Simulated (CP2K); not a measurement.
# C2H7NSi (SMILES C=NC[SiH3]): AM1

What is the energy change on altering one bond length of C2H7NSi at AM1? 

The calculation is run with CP2K 2026.2.

2 further runs of the same task are left out: 1 that didn't finish, 1 set aside as unsound or not needed. Runs told in other sessions of the task aren't counted.

**1. The molecule**

The species is C2H7NSi (11 atoms), meant as a singlet with charge 0. SMILES: `C=NC[SiH3]`. The coordinates come from a PBE0-D4/def2-TZVP relaxation. This is one conformer, not always the lowest.

Bond lengths: C1–N2 1.259 Å, N2–C3 1.436 Å, C3–Si4 1.892 Å, C1–H5 1.089 Å, C1–H6 1.099 Å, C3–H7 1.095 Å, C3–H8 1.102 Å, Si4–H9 1.487 Å, Si4–H10 1.484 Å, Si4–H11 1.488 Å. Some angles: C1–N2–C3 118.6°, N2–C3–Si4 109.5°, N2–C1–H5 119.2°, N2–C1–H6 123.3°, N2–C3–H7 109.0°, N2–C3–H8 113.6°, Si4–C3–H7 106.9°, Si4–C3–H8 109.5°, C3–Si4–H9 109.5°, C3–Si4–H10 110.5°.

**2. The energy at AM1**

Input file gas.inp:

```
&force_eval
  method QUICKSTEP
  &dft
    ! Quickstep
    &qs
      method AM1
      eps_default 1.0E-10
      &se
        &coulomb
          cutoff [angstrom] 50
          rc_range [angstrom] 0
        &end
        &exchange
          cutoff [angstrom] 50
          rc_range [angstrom] 0
        &end
      &end
    &end
    ! no periodic images
    &poisson
      periodic NONE
      poisson_solver ANALYTIC
    &end
    ! SCF settings
    &scf
      scf_guess ATOMIC
      eps_scf 1.0E-07
      max_scf 50
      &ot
        minimizer DIIS
        preconditioner FULL_SINGLE_INVERSE
      &end
      &outer_scf
        eps_scf 1.0E-07
        max_scf 8
      &end
    &end
    &print
      &moments
        periodic F
        reference COM
        max_moment 1
      &end
      &mo_cubes
        nlumo 5
        nhomo -1
        write_cube F
      &end
      &hirshfeld OFF
      &end
    &end
  &end
  ! atoms, cell and kinds
  &subsys
    &cell
      abc 18.9 21.2 19.3
      periodic NONE
    &end
    &coord
      C      8.518750    12.327600    10.268900
      N      8.159550    11.171400     9.923000
      C      8.859150    10.041300    10.467600
      Si     9.864450     9.200900     9.102300
      H      8.012250    13.191800     9.841800
      H      9.325050    12.517300    10.991600
      H      8.128250     9.306900    10.822900
      H      9.523350    10.296600    11.309500
      H     10.887750    10.147000     8.585100
      H      8.978350     8.775300     7.990500
      H     10.548050     8.008200     9.672600
    &end
  &end
&end

&global
  project gas
  run_type ENERGY
  print_level MEDIUM
&end
```

The run is started by

```bash
OMP_NUM_THREADS=1 cp2k.psmp -i gas.inp > gas.out 2>&1
```

Standard output, cut to the lines that bear on the results:

```text
CP2K| version string:                                       CP2K version 2026.2
[...]
 GLOBAL| Method name                                                        CP2K
[...]
 GLOBAL| Run type                                                         ENERGY
[...]
                             - Atoms:                                         11
[...]
                             - Spherical basis functions:                     23
[...]
 Number of electrons:                                                         24
[...]
     1 OT DIIS     0.80E-01    0.0     0.30808909       -18.9470944292 -1.89E+01
[...]
    19 OT DIIS     0.80E-01    0.0     0.00000009       -23.6077093058 -3.77E-13
  *** SCF run converged in    19 steps ***
  Core-core repulsion energy [eV]:                           1463.11650891915883
  Core Hamiltonian energy [eV]:                              -974.80450145627742
  Two-electron integral energy [eV]:                        -2261.42089471603731
  Electronic energy [eV]:                                   -2105.51494881429562
  Total energy [eV]:                                         -642.39843989513713
  Atomic reference energy [eV]:                               643.05291731010720
  Heat of formation [kcal/mol]:                                15.09260892859803
[...]
 SE_DIPOLE| Moment [Debye]         -1.17792605      -0.21785482      -0.92229853
 SE_DIPOLE| Derivative [a.u.]       0.00000000       0.00000000       0.00000000
 *** WARNING in qs_scf_post_se.F:140 :: Printing of MO cube files not ***
 *** implemented for Semi-Empirical method.                           ***
 ENERGY| Total FORCE_EVAL ( QS ) energy [hartree]            -23.607709305837382
[...]
```

It took 0.66 s on 1 thread of Arm Neoverse V2, shared host.

**3. The distorted shape at the same level**

Input file mol.inp:

```
&global
   project_name mol
   run_type ENERGY
   print_level MEDIUM
&end global

&force_eval
   method QUICKSTEP
   &dft
      ! Quickstep
      &qs
         method AM1
         eps_default 1.0E-10
         &se
            &coulomb
               cutoff [angstrom] 50
               rc_range [angstrom] 0
            &end coulomb
            &exchange
               cutoff [angstrom] 50
               rc_range [angstrom] 0
            &end exchange
         &end se
      &end qs
      ! isolated system
      &poisson
         periodic NONE
         poisson_solver ANALYTIC
      &end poisson
      ! self-consistent field
      &scf
         scf_guess ATOMIC
         eps_scf 1.0E-07
         max_scf 50
         &ot
            minimizer DIIS
            preconditioner FULL_SINGLE_INVERSE
         &end ot
         &outer_scf
            eps_scf 1.0E-07
            max_scf 8
         &end outer_scf
      &end scf
      &print
         &moments
            periodic F
            reference COM
            max_moment 1
         &end moments
         &mo_cubes
            nlumo 5
            nhomo -1
            write_cube F
         &end mo_cubes
         &hirshfeld OFF
         &end hirshfeld
      &end print
   &end dft
   &subsys
      ! vacuum box
      &cell
         abc 18.9 21.2 19.5
         periodic NONE
      &end cell
      &coord
         C      8.518750    12.327600    10.452300
         N      8.159550    11.171400    10.106400
         C      8.859150    10.041300    10.651000
         Si     9.864450     9.200900     9.285700
         H      8.012250    13.191800    10.025200
         H      9.325050    12.517300    11.175000
         H      8.128250     9.306900    11.006300
         H      9.523350    10.296600    11.492901
         H     10.887750    10.147000     8.768500
         H      8.845410     8.711448     8.007099
         H     10.548050     8.008200     9.856000
      &end coord
   &end subsys
&end force_eval
```

The run is started by

```bash
OMP_NUM_THREADS=1 cp2k.psmp -i mol.inp -o mol.out
```

Standard output, cut to the lines that bear on the results:

```text
CP2K| version string:                                       CP2K version 2026.2
[...]
 GLOBAL| Method name                                                        CP2K
[...]
 GLOBAL| Run type                                                         ENERGY
[...]
                             - Atoms:                                         11
[...]
                             - Spherical basis functions:                     23
[...]
 Number of electrons:                                                         24
[...]
     1 OT DIIS     0.80E-01    0.0     0.30734562       -18.9770833854 -1.90E+01
[...]
    18 OT DIIS     0.80E-01    0.0     0.00000009       -23.5924834545 -1.44E-12
  *** SCF run converged in    18 steps ***
  Core-core repulsion energy [eV]:                           1456.77173267750777
  Core Hamiltonian energy [eV]:                              -975.32499000132134
  Two-electron integral energy [eV]:                        -2246.86173217359192
  Electronic energy [eV]:                                   -2098.75585608811753
  Total energy [eV]:                                         -641.98412341060975
  Atomic reference energy [eV]:                               643.05291731010720
  Heat of formation [kcal/mol]:                                24.64697479457817
[...]
 SE_DIPOLE| Moment [Debye]         -1.13887091      -0.20167285      -0.87883272
 SE_DIPOLE| Derivative [a.u.]       0.00000000       0.00000000       0.00000000
 *** WARNING in qs_scf_post_se.F:140 :: Printing of MO cube files not ***
 *** implemented for Semi-Empirical method.                           ***
 ENERGY| Total FORCE_EVAL ( QS ) energy [hartree]            -23.592483454527816
[...]
```

Wall time 0.66 s (1 thread of Arm Neoverse V2, shared host).

**4. Outcome**

At AM1:

| quantity | value |
| --- | --- |
| first shape: total energy | -23.60771 Eh |
| first shape: dipole moment | 1.51 D |
| first shape: heat of formation | 15.1 kcal/mol |
| distorted shape: total energy | -23.59248 Eh |
| distorted shape: dipole moment | 1.45 D |
| distorted shape: heat of formation | 24.6 kcal/mol |
| energy change with the Si4–H10 bond stretched from 1.484 to 1.707 Å | 0.414 eV |

In words: With the Si4–H10 bond stretched from 1.484 to 1.707 Å the energy rises by 0.41 eV (9.6 kcal/mol). The first shape isn't relaxed at this level, so the change isn't measured from a minimum.
